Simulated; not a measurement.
# Al2F3H3O: two geometries relaxed, part 2 of 3

Aim: relax the geometries before and after the reaction (redistribution), and see whether they are two minima and how far apart in energy. Meant to form: Al1–O6, Al5–F2; to break: Al1–F2, Al5–O6. The start is a guess near the saddle point, from which both ends are pulled out.

RKS PBE0/cc-pVDZ. Earlier steps stand in the parts before.

## Step 4: Pulling towards end B

Springs on the bonds that form and break draw the guess towards this end; the thresholds are loose.

File input.yaml:

```yaml
crystal:
  periodic: [false, false, false]
  atoms:
    - { symbol: Al, position_ang: [-1.5265, -0.1529, -0.589] }
    - { symbol: F, position_ang: [0.1809, -1.3808, -0.7567] }
    - { symbol: F, position_ang: [-1.7627, 0.6504, -1.9868] }
    - { symbol: F, position_ang: [-2.6378, -0.8867, 0.3496] }
    - { symbol: Al, position_ang: [1.6334, -0.2886, 0.3175] }
    - { symbol: O, position_ang: [-0.1213, 0.9583, 0.6483] }
    - { symbol: H, position_ang: [2.5575, 0.431, -0.6607] }
    - { symbol: H, position_ang: [1.9896, -1.0952, 1.5626] }
    - { symbol: H, position_ang: [-0.3131, 1.7645, 1.1152] }
basis:
  gaussian: { orbitals: cc-pVDZ }
hamiltonian:
  xc: pbe0
relax:
  f_tol: 0.15
  max_steps: 25
  restrain:
    - { distance: [0, 5], at: 1.87, k: 30.0 }
    - { distance: [4, 1], at: 1.78, k: 30.0 }
    - { distance: [0, 1], at: 3.08, k: 30.0 }
    - { distance: [4, 5], at: 3.17, k: 30.0 }
```

Started as:

```bash
> dft run input.yaml --threads 2 --pin off --max-ram 3072MiB --backend cpu --events-out ev --progress --plain --runs-dir out
```

Output:

```text
Warning: RAYON_NUM_THREADS=2 ignored (pool sized by the plan → 2); use --threads N
The last accepted step is kept in <dir> (removed where the run ends without a failure and the disk answers)
Engine: dft, x86_64-unknown-linux-gnu
Functional definition: PBE0
  parameter a = 0.25
  parameter kappa = 0.804
  parameter beta = 0.06672455060314922
  exchange = (1 - a)*pbe_x(kappa = kappa, mu = beta*pi^2/3) + a*exact_x
  correlation = pbe_c(beta = beta)
1113 factors; integrals over basis functions are off by at most 3.1e-4 eV
mean field evaluation 1: about -23423.7798 eV, gradient 6.9e1 eV
mean field evaluation 2: about -23411.5741 eV, gradient 1.1e2 eV
mean field evaluation 4: about -23431.4464 eV, gradient 5.0e0 eV
mean field evaluation 8: about -23431.5321 eV, gradient 2.2e-1 eV
mean field evaluation 16: about -23431.5322 eV, gradient 1.1e-5 eV
mean field -23431.53222078 eV, -861.0929266509 hartree, gradient 1.1e-5 eV, S^2 0.000000; 0 other end points of the search recorded, 0 dependent functions left out
the calculation of the forces begins
reference -23431.53226369 eV, -861.0929282275 hartree; 32, 32 occupied and 75, 75 virtual orbitals, 1113 factors
relax step   1: F+E_penalty+E_count = -23431.53222078 eV  Δ(F+E_penalty+E_count) = +0.000e0 eV  max|allowed force component| = 5.059e0 eV/Å  E_restraint = 31.94479378 eV  max|allowed force component, restraints' pulls added| = 2.995e1 eV/Å  Δτ_max = 0.0000 Å  (26 SCF iters, accepted)
  distance Al 0 - O 5 = 2.1772 Å
  distance Al 4 - F 1 = 2.1111 Å
  distance Al 0 - F 1 = 2.1098 Å
  distance Al 4 - O 5 = 2.1779 Å
these checks for a lower state are left out or cut short: starts, cluster_reference, orbital_swaps, neighbouring_geometries, increment
1113 factors; integrals over basis functions are off by at most 3.5e-4 eV
mean field -23431.00107722 eV, -861.0734074847 hartree, gradient 1.3e-5 eV, S^2 0.000000; 0 other end points of the search recorded, 0 dependent functions left out
the calculation of the forces begins
reference -23431.00112044 eV, -861.0734090732 hartree; 32, 32 occupied and 75, 75 virtual orbitals, 1113 factors
relax step   2: F+E_penalty+E_count = -23431.00107722 eV  Δ(F+E_penalty+E_count) = +5.311e-1 eV  max|allowed force component| = 4.363e0 eV/Å  E_restraint = 13.80313562 eV  max|allowed force component, restraints' pulls added| = 1.957e1 eV/Å  Δτ_max = 0.1950 Å  (34 SCF iters, accepted)
  distance Al 0 - O 5 = 2.0092 Å
  distance Al 4 - F 1 = 1.9630 Å
  distance Al 0 - F 1 = 2.4270 Å
  distance Al 4 - O 5 = 2.5060 Å
these checks for a lower state are left out or cut short: starts, cluster_reference, orbital_swaps, neighbouring_geometries, increment
1113 factors; integrals over basis functions are off by at most 3.5e-4 eV
mean field evaluation 32: about -23430.8752 eV, gradient 1.3e-5 eV
mean field -23430.87517088 eV, -861.0687805121 hartree, gradient 1.3e-5 eV, S^2 0.000000; 0 other end points of the search recorded, 0 dependent functions left out
the calculation of the forces begins
reference -23430.87521464 eV, -861.0687821205 hartree; 32, 32 occupied and 75, 75 virtual orbitals, 1113 factors
relax step   3: F+E_penalty+E_count = -23430.87517088 eV  Δ(F+E_penalty+E_count) = +1.259e-1 eV  max|allowed force component| = 2.961e0 eV/Å  E_restraint = 2.96684211 eV  max|allowed force component, restraints' pulls added| = 8.402e0 eV/Å  Δτ_max = 0.1951 Å  (34 SCF iters, accepted)
  distance Al 0 - O 5 = 1.8555 Å
  distance Al 4 - F 1 = 1.8211 Å
  distance Al 0 - F 1 = 2.7820 Å
  distance Al 4 - O 5 = 2.8427 Å
these checks for a lower state are left out or cut short: starts, cluster_reference, orbital_swaps, neighbouring_geometries, increment
1113 factors; integrals over basis functions are off by at most 3.4e-4 eV
mean field -23430.73588982 eV, -861.0636620278 hartree, gradient 1.3e-5 eV, S^2 0.000000; 0 other end points of the search recorded, 0 dependent functions left out
the calculation of the forces begins
reference -23430.73593403 eV, -861.0636636525 hartree; 32, 32 occupied and 75, 75 virtual orbitals, 1113 factors
relax step   4: F+E_penalty+E_count = -23430.73588982 eV  Δ(F+E_penalty+E_count) = +1.393e-1 eV  max|allowed force component| = 1.880e0 eV/Å  E_restraint = 0.13682541 eV  max|allowed force component, restraints' pulls added| = 8.735e-1 eV/Å  Δτ_max = 0.1945 Å  (27 SCF iters, accepted)
  distance Al 0 - O 5 = 1.7836 Å
  distance Al 4 - F 1 = 1.7432 Å
  distance Al 0 - F 1 = 3.0801 Å
  distance Al 4 - O 5 = 3.1525 Å
these checks for a lower state are left out or cut short: starts, cluster_reference, orbital_swaps, neighbouring_geometries, increment
1113 factors; integrals over basis functions are off by at most 3.6e-4 eV
mean field -23430.89193914 eV, -861.0693967345 hartree, gradient 1.1e-5 eV, S^2 0.000000; 0 other end points of the search recorded, 0 dependent functions left out
the calculation of the forces begins
reference -23430.89198399 eV, -861.0693983825 hartree; 32, 32 occupied and 75, 75 virtual orbitals, 1113 factors
relax step   5: F+E_penalty+E_count = -23430.89193914 eV  Δ(F+E_penalty+E_count) = -1.560e-1 eV  max|allowed force component| = 1.563e0 eV/Å  E_restraint = 0.10020383 eV  max|allowed force component, restraints' pulls added| = 5.779e-1 eV/Å  Δτ_max = 0.1999 Å  (28 SCF iters, accepted)
  distance Al 0 - O 5 = 1.7967 Å
  distance Al 4 - F 1 = 1.7523 Å
  distance Al 0 - F 1 = 3.0665 Å
  distance Al 4 - O 5 = 3.1510 Å
these checks for a lower state are left out or cut short: starts, cluster_reference, orbital_swaps, neighbouring_geometries, increment
1113 factors; integrals over basis functions are off by at most 3.7e-4 eV
mean field -23430.91262039 eV, -861.0701567563 hartree, gradient 2.7e-5 eV, S^2 0.000000; 0 other end points of the search recorded, 0 dependent functions left out
the calculation of the forces begins
reference -23430.91266552 eV, -861.0701584147 hartree; 32, 32 occupied and 75, 75 virtual orbitals, 1113 factors
relax step   6: F+E_penalty+E_count = -23430.91262039 eV  Δ(F+E_penalty+E_count) = -2.068e-2 eV  max|allowed force component| = 1.712e0 eV/Å  E_restraint = 0.06869713 eV  max|allowed force component, restraints' pulls added| = 4.702e-1 eV/Å  Δτ_max = 0.2000 Å  (27 SCF iters, accepted)
  distance Al 0 - O 5 = 1.8116 Å
  distance Al 4 - F 1 = 1.7555 Å
  distance Al 0 - F 1 = 3.0615 Å
  distance Al 4 - O 5 = 3.1552 Å
these checks for a lower state are left out or cut short: starts, cluster_reference, orbital_swaps, neighbouring_geometries, increment
1113 factors; integrals over basis functions are off by at most 3.4e-4 eV
mean field -23430.76570874 eV, -861.0647578527 hartree, gradient 1.8e-5 eV, S^2 0.000000; 0 other end points of the search recorded, 0 dependent functions left out
the calculation of the forces begins
reference -23430.76575357 eV, -861.0647595001 hartree; 32, 32 occupied and 75, 75 virtual orbitals, 1113 factors
relax step   7: F+E_penalty+E_count = -23430.76570874 eV  Δ(F+E_penalty+E_count) = +1.469e-1 eV  max|allowed force component| = 2.569e0 eV/Å  E_restraint = 0.03325918 eV  max|allowed force component, restraints' pulls added| = 1.744e0 eV/Å  Δτ_max = 0.1911 Å  (27 SCF iters, rejected (line search))
  distance Al 0 - O 5 = 1.8286 Å
  distance Al 4 - F 1 = 1.7671 Å
  distance Al 0 - F 1 = 3.0668 Å
  distance Al 4 - O 5 = 3.1573 Å
these checks for a lower state are left out or cut short: starts, cluster_reference, orbital_swaps, neighbouring_geometries, increment
1113 factors; integrals over basis functions are off by at most 3.4e-4 eV
mean field evaluation 64: about -23430.9335 eV, gradient 1.8e-4 eV
mean field -23430.93350728 eV, -861.0709243353 hartree, gradient 2.0e-5 eV, S^2 0.000000; 0 other end points of the search recorded, 0 dependent functions left out
the calculation of the forces begins
reference -23430.93355247 eV, -861.0709259961 hartree; 32, 32 occupied and 75, 75 virtual orbitals, 1113 factors
relax step   8: F+E_penalty+E_count = -23430.93350728 eV  Δ(F+E_penalty+E_count) = -2.089e-2 eV  max|allowed force component| = 1.600e0 eV/Å  E_restraint = 0.06522201 eV  max|allowed force component, restraints' pulls added| = 2.259e-1 eV/Å  Δτ_max = 0.0956 Å  (29 SCF iters, accepted)
  distance Al 0 - O 5 = 1.8133 Å
  distance Al 4 - F 1 = 1.7543 Å
  distance Al 0 - F 1 = 3.0629 Å
  distance Al 4 - O 5 = 3.1566 Å
these checks for a lower state are left out or cut short: starts, cluster_reference, orbital_swaps, neighbouring_geometries, increment
1113 factors; integrals over basis functions are off by at most 3.4e-4 eV
mean field -23430.95338546 eV, -861.0716548451 hartree, gradient 2.0e-5 eV, S^2 0.000000; 0 other end points of the search recorded, 0 dependent functions left out
the calculation of the forces begins
reference -23430.95343060 eV, -861.0716565040 hartree; 32, 32 occupied and 75, 75 virtual orbitals, 1113 factors
relax step   9: F+E_penalty+E_count = -23430.95338546 eV  Δ(F+E_penalty+E_count) = -1.988e-2 eV  max|allowed force component| = 1.552e0 eV/Å  E_restraint = 0.06394086 eV  max|allowed force component, restraints' pulls added| = 2.608e-1 eV/Å  Δτ_max = 0.1000 Å  (29 SCF iters, accepted)
  distance Al 0 - O 5 = 1.8141 Å
  distance Al 4 - F 1 = 1.7537 Å
  distance Al 0 - F 1 = 3.0634 Å
  distance Al 4 - O 5 = 3.1570 Å
these checks for a lower state are left out or cut short: starts, cluster_reference, orbital_swaps, neighbouring_geometries, increment
1113 factors; integrals over basis functions are off by at most 3.4e-4 eV
mean field -23430.96488650 eV, -861.0720775003 hartree, gradient 9.6e-6 eV, S^2 0.000000; 0 other end points of the search recorded, 0 dependent functions left out
the calculation of the forces begins
reference -23430.96493155 eV, -861.0720791560 hartree; 32, 32 occupied and 75, 75 virtual orbitals, 1113 factors
relax step  10: F+E_penalty+E_count = -23430.96488650 eV  Δ(F+E_penalty+E_count) = -1.150e-2 eV  max|allowed force component| = 1.432e0 eV/Å  E_restraint = 0.06104357 eV  max|allowed force component, restraints' pulls added| = 1.217e0 eV/Å  Δτ_max = 0.1443 Å  (29 SCF iters, accepted)
  distance Al 0 - O 5 = 1.8155 Å
  distance Al 4 - F 1 = 1.7536 Å
  distance Al 0 - F 1 = 3.0636 Å
  distance Al 4 - O 5 = 3.1584 Å
these checks for a lower state are left out or cut short: starts, cluster_reference, orbital_swaps, neighbouring_geometries, increment
1113 factors; integrals over basis functions are off by at most 3.4e-4 eV
mean field -23431.01019186 eV, -861.0737424418 hartree, gradient 5.6e-6 eV, S^2 0.000000; 0 other end points of the search recorded, 0 dependent functions left out
the calculation of the forces begins
reference -23431.01023665 eV, -861.0737440879 hartree; 32, 32 occupied and 75, 75 virtual orbitals, 1113 factors
relax step  11: F+E_penalty+E_count = -23431.01019186 eV  Δ(F+E_penalty+E_count) = -4.531e-2 eV  max|allowed force component| = 1.381e0 eV/Å  E_restraint = 0.06231517 eV  max|allowed force component, restraints' pulls added| = 1.466e-1 eV/Å  Δτ_max = 0.1999 Å  (28 SCF iters, accepted)
  distance Al 0 - O 5 = 1.8150 Å
  distance Al 4 - F 1 = 1.7534 Å
  distance Al 0 - F 1 = 3.0638 Å
  distance Al 4 - O 5 = 3.1574 Å
these checks for a lower state are left out or cut short: starts, cluster_reference, orbital_swaps, neighbouring_geometries, increment
1113 factors; integrals over basis functions are off by at most 3.5e-4 eV
mean field -23431.00833227 eV, -861.0736741030 hartree, gradient 6.5e-6 eV, S^2 0.000000; 0 other end points of the search recorded, 0 dependent functions left out
the calculation of the forces begins
reference -23431.00837697 eV, -861.0736757458 hartree; 32, 32 occupied and 75, 75 virtual orbitals, 1113 factors
relax step  12: F+E_penalty+E_count = -23431.00833227 eV  Δ(F+E_penalty+E_count) = +1.860e-3 eV  max|allowed force component| = 1.325e0 eV/Å  E_restraint = 0.05908627 eV  max|allowed force component, restraints' pulls added| = 5.715e-1 eV/Å  Δτ_max = 0.1689 Å  (29 SCF iters, accepted)
  distance Al 0 - O 5 = 1.8154 Å
  distance Al 4 - F 1 = 1.7557 Å
  distance Al 0 - F 1 = 3.0662 Å
  distance Al 4 - O 5 = 3.1569 Å
these checks for a lower state are left out or cut short: starts, cluster_reference, orbital_swaps, neighbouring_geometries, increment
1113 factors; integrals over basis functions are off by at most 3.6e-4 eV
mean field evaluation 96: about -23430.8922 eV, gradient 4.2e0 eV
mean field -23431.02280025 eV, -861.0742057916 hartree, gradient 1.5e-5 eV, S^2 0.000000; 0 other end points of the search recorded, 0 dependent functions left out
the calculation of the forces begins
reference -23431.02284498 eV, -861.0742074352 hartree; 32, 32 occupied and 75, 75 virtual orbitals, 1113 factors
relax step  13: F+E_penalty+E_count = -23431.02280025 eV  Δ(F+E_penalty+E_count) = -1.447e-2 eV  max|allowed force component| = 1.565e0 eV/Å  E_restraint = 0.06129216 eV  max|allowed force component, restraints' pulls added| = 1.508e-1 eV/Å  Δτ_max = 0.1330 Å  (29 SCF iters, accepted)
  distance Al 0 - O 5 = 1.8159 Å
  distance Al 4 - F 1 = 1.7528 Å
  distance Al 0 - F 1 = 3.0647 Å
  distance Al 4 - O 5 = 3.1564 Å
these checks for a lower state are left out or cut short: starts, cluster_reference, orbital_swaps, neighbouring_geometries, increment
1113 factors; integrals over basis functions are off by at most 3.5e-4 eV
mean field -23431.02682164 eV, -861.0743535749 hartree, gradient 1.5e-5 eV, S^2 0.000000; 0 other end points of the search recorded, 0 dependent functions left out
the calculation of the forces begins
reference -23431.02686634 eV, -861.0743552177 hartree; 32, 32 occupied and 75, 75 virtual orbitals, 1113 factors
relax step  14: F+E_penalty+E_count = -23431.02682164 eV  Δ(F+E_penalty+E_count) = -4.021e-3 eV  max|allowed force component| = 1.509e0 eV/Å  E_restraint = 0.06335467 eV  max|allowed force component, restraints' pulls added| = 6.599e-2 eV/Å  Δτ_max = 0.1059 Å  (28 SCF iters, accepted)
  distance Al 0 - O 5 = 1.8144 Å
  distance Al 4 - F 1 = 1.7532 Å
  distance Al 0 - F 1 = 3.0649 Å
  distance Al 4 - O 5 = 3.1561 Å
1113 factors; integrals over basis functions are off by at most 3.5e-4 eV
mean field -23431.02682164 eV, -861.0743535749 hartree, gradient 1.5e-5 eV, S^2 0.000000; 1 other end points of the search recorded, 0 dependent functions left out
the calculation of the forces begins
reference -23431.02686634 eV, -861.0743552177 hartree; 32, 32 occupied and 75, 75 virtual orbitals, 1113 factors
Total energy: -23431.02686634 eV, -861.0743552177 hartree
Atom 0 at    -1.814392     0.217569    -0.293848 Å, force     1.509431     0.599130     0.817701 eV/Å
Atom 1 at     0.772536    -1.308835    -0.903569 Å, force     0.170127     0.525147     0.593739 eV/Å
Atom 2 at    -2.317295     0.828233    -1.771878 Å, force    -0.004861     0.005520    -0.008573 eV/Å
Atom 3 at    -2.558199    -1.101949     0.415259 Å, force    -0.010687    -0.008555    -0.000112 eV/Å
Atom 4 at     1.944738    -0.700934     0.249771 Å, force    -0.902366    -0.102811    -0.407021 eV/Å
Atom 5 at    -0.589016     1.129785     0.685186 Å, force    -0.781045    -1.076598    -0.941043 eV/Å
Atom 6 at     2.858229     0.479115    -0.270349 Å, force     0.004293     0.024935    -0.024398 eV/Å
Atom 7 at     2.026425    -1.510426     1.605583 Å, force     0.012742     0.012163    -0.013478 eV/Å
Atom 8 at    -0.323026     1.967444     0.283845 Å, force     0.002366     0.021068    -0.016815 eV/Å
Dipole moment:     0.408870     0.410988     0.142476 e Å
```

Wall time 54 s (2 threads of Intel Xeon Platinum 8259CL at 2.50GHz (Skylake/Cascade Lake), shared host); peak memory 0.27 GiB.

Step by step:

```csv
step,energy from step 1 (eV),largest force component (eV/Å)
1,0.0000,5.0592
2,0.5311,4.3634
3,0.6571,2.9614
4,0.7963,1.8800
5,0.6403,1.5634
6,0.6196,1.7118
7x,0.7665,2.5690
8,0.5987,1.5995
9,0.5788,1.5523
10,0.5673,1.4317
11,0.5220,1.3806
12,0.5239,1.3247
13,0.5094,1.5651
14,0.5054,1.5094
```

Step 1 is the start. 1 step was tried and not accepted (marked x). Energies and forces in the table leave out the springs, which the log lists apart; the run stops on the force with the springs' pull added.

After: Bond lengths: Al1–F3 1.676 Å, Al1–F4 1.672 Å, F2–Al5 1.753 Å, Al1–O6 1.814 Å, Al5–H7 1.580 Å, Al5–H8 1.581 Å, O6–H9 0.966 Å. Angles: F3–Al1–F4 121.9°, F3–Al1–O6 119.7°, F4–Al1–O6 117.9°, F2–Al5–H7 115.4°, F2–Al5–H8 114.9°, H7–Al5–H8 129.4°, Al1–O6–H9 113.4°.

Pairs that crossed the distance rule for bonds on the way: moved apart Al1–F2, Al5–O6.

[end of part 2 of 3]
